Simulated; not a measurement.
# C2H8Si (built from SMILES C[SiH2]C): search for a transition state

Wanted: the transition state of a 1,1-elimination (form H2–H3 and break Si1–H2, Si1–H3). The guess is relaxed with those distances held, a saddle search follows, and vibrations and two downhill relaxations check it.

Computed with an electronic-structure code, Gaussian basis. Level: PBE0-D4, def2-SVP first, then def2-TZVP.

114 further runs of the same task are left out: 114 set aside as unsound or not needed.

## Step 1: The system as given

The guess: 11 atoms, charge 0, spin multiplicity 1.

Atoms are counted from 1 here; the program's logs count them from 0.

Bond lengths: Si1–H3 1.480 Å, Si1–C4 1.900 Å, Si1–C5 1.900 Å, C4–H6 1.086 Å, C4–H7 1.090 Å, C4–H8 1.088 Å, C5–H9 1.090 Å, C5–H10 1.088 Å, C5–H11 1.087 Å. Angles: H3–Si1–C4 121.9°, H3–Si1–C5 121.7°, C4–Si1–C5 106.1°, Si1–C4–H6 111.0°, Si1–C4–H7 111.1°, Si1–C4–H8 111.8°, H6–C4–H7 107.6°, H6–C4–H8 107.6°, H7–C4–H8 107.6°, Si1–C5–H9 111.2°, Si1–C5–H10 111.8°, Si1–C5–H11 111.0°, H9–C5–H10 107.6°, H9–C5–H11 107.6°, H10–C5–H11 107.6°.

Coordinates:

```mol
C2H8Si
  3D, bonds by distance, orders not assigned

 11  9  0  0  0  0  0  0  0  0999 V2000
    0.6122   -0.3833   -0.1776 Si  0  0
   -0.1573   -2.9314   -0.4577 H   0  0
    0.7980   -1.8260   -0.4514 H   0  0
    0.2276    0.2649    1.5665 C   0  0
   -0.3306    0.7465   -1.3793 C   0  0
    0.5872   -0.4237    2.3260 H   0  0
   -0.8456    0.3853    1.7133 H   0  0
    0.6950    1.2301    1.7504 H   0  0
   -1.3754    0.8483   -1.0862 H   0  0
    0.0995    1.7453   -1.4158 H   0  0
   -0.3108    0.3439   -2.3883 H   0  0
  1  3  8  0
  1  4  8  0
  1  5  8  0
  4  6  8  0
  4  7  8  0
  4  8  8  0
  5  9  8  0
  5 10  8  0
  5 11  8  0
M  END
```

Distances that are to change: H2–H3 1.46 Å, Si1–H2 2.68 Å, Si1–H3 1.48 Å.

## Step 2: Constrained relaxation of the guess

The input, hold/in.yaml:

```yaml
crystal:
  periodic: [false, false, false]
  atoms:
    - {symbol: Si, position_ang: [0.612200, -0.383300, -0.177600]}
    - {symbol: H, position_ang: [-0.157300, -2.931400, -0.457700]}
    - {symbol: H, position_ang: [0.798000, -1.826000, -0.451400]}
    - {symbol: C, position_ang: [0.227600, 0.264900, 1.566500]}
    - {symbol: C, position_ang: [-0.330600, 0.746500, -1.379300]}
    - {symbol: H, position_ang: [0.587200, -0.423700, 2.326000]}
    - {symbol: H, position_ang: [-0.845600, 0.385300, 1.713300]}
    - {symbol: H, position_ang: [0.695000, 1.230100, 1.750400]}
    - {symbol: H, position_ang: [-1.375400, 0.848300, -1.086200]}
    - {symbol: H, position_ang: [0.099500, 1.745300, -1.415800]}
    - {symbol: H, position_ang: [-0.310800, 0.343900, -2.388300]}
basis:
  gaussian: {orbitals: def2-SVP}
hamiltonian: {xc: pbe0, dispersion: d4}
relax: {f_tol: 0.04, max_steps: 150, escape_saddle: false, constraints: [{distance: [1, 2]}, {distance: [0, 1]}, {distance: [0, 2]}]}
```

On the command line:

```sh
$ dft run in.yaml --threads 2 --pin off --events-out ev --progress --plain --max-ram 4352MiB
```

After this run come: A starting Hessian; Saddle search in the small basis; Saddle search in triple zeta; Vibrations at the point found; Relaxing after a step of 0.30 Å one way along the mode; Relaxing after a step of 0.30 Å the other way along the mode.

What does the calculation give? Wanted: imaginary mode; barrier from the start side; barrier from the end side; energy of the step; pairs that change; zero-point energy at the saddle.

The runs gave:

| quantity | value |
| --- | --- |
| imaginary mode | 978i cm⁻¹ |
| barrier from the start side | 273.1 kJ/mol |
| barrier from the end side | 22.6 kJ/mol |
| energy of the step | +250.5 kJ/mol |
| pairs that change | H2–H3 formed, Si1–H2 broken, Si1–H3 broken |
| zero-point energy at the saddle | 2.349 eV |

The point has a single imaginary mode (978i cm⁻¹), as a transition state must. The two relaxations end on the structures that were planned. At PBE0-D4/def2-TZVP the electronic barrier is 273.1 kJ/mol, about 110 kT at 298 K, and the step runs 250.5 kJ/mol uphill. A step off the saddle overshot and began above it in energy, so the link to its end is likely but not proven. The ends are the nearest minima, not always the lowest complexes.

Run times: 122 of the runs behind this (inputs of 2 to 11 atoms) took 0.1 s to 2.1 min of wall time each (median 3 s), on 2 threads of Arm Neoverse V1. Of these: PBE0-D4/def2-SVP (5 runs, 11 atoms), 1.1 to 75 s each; PBE0-D4/def2-TZVP relaxation (2 runs, 2 to 9 atoms), 0.2 to 57 s each; PBE0-D4/def2-TZVP (2 runs, 11 atoms), 27 to 39 s each; PBE0-D4/def2-TZVP vibrational analysis (5 runs, 2 to 11 atoms), 0.25 s to 2.1 min each. The times give a sense of scale, and aren't a controlled comparison. The hosts were shared, and the program was a development build.
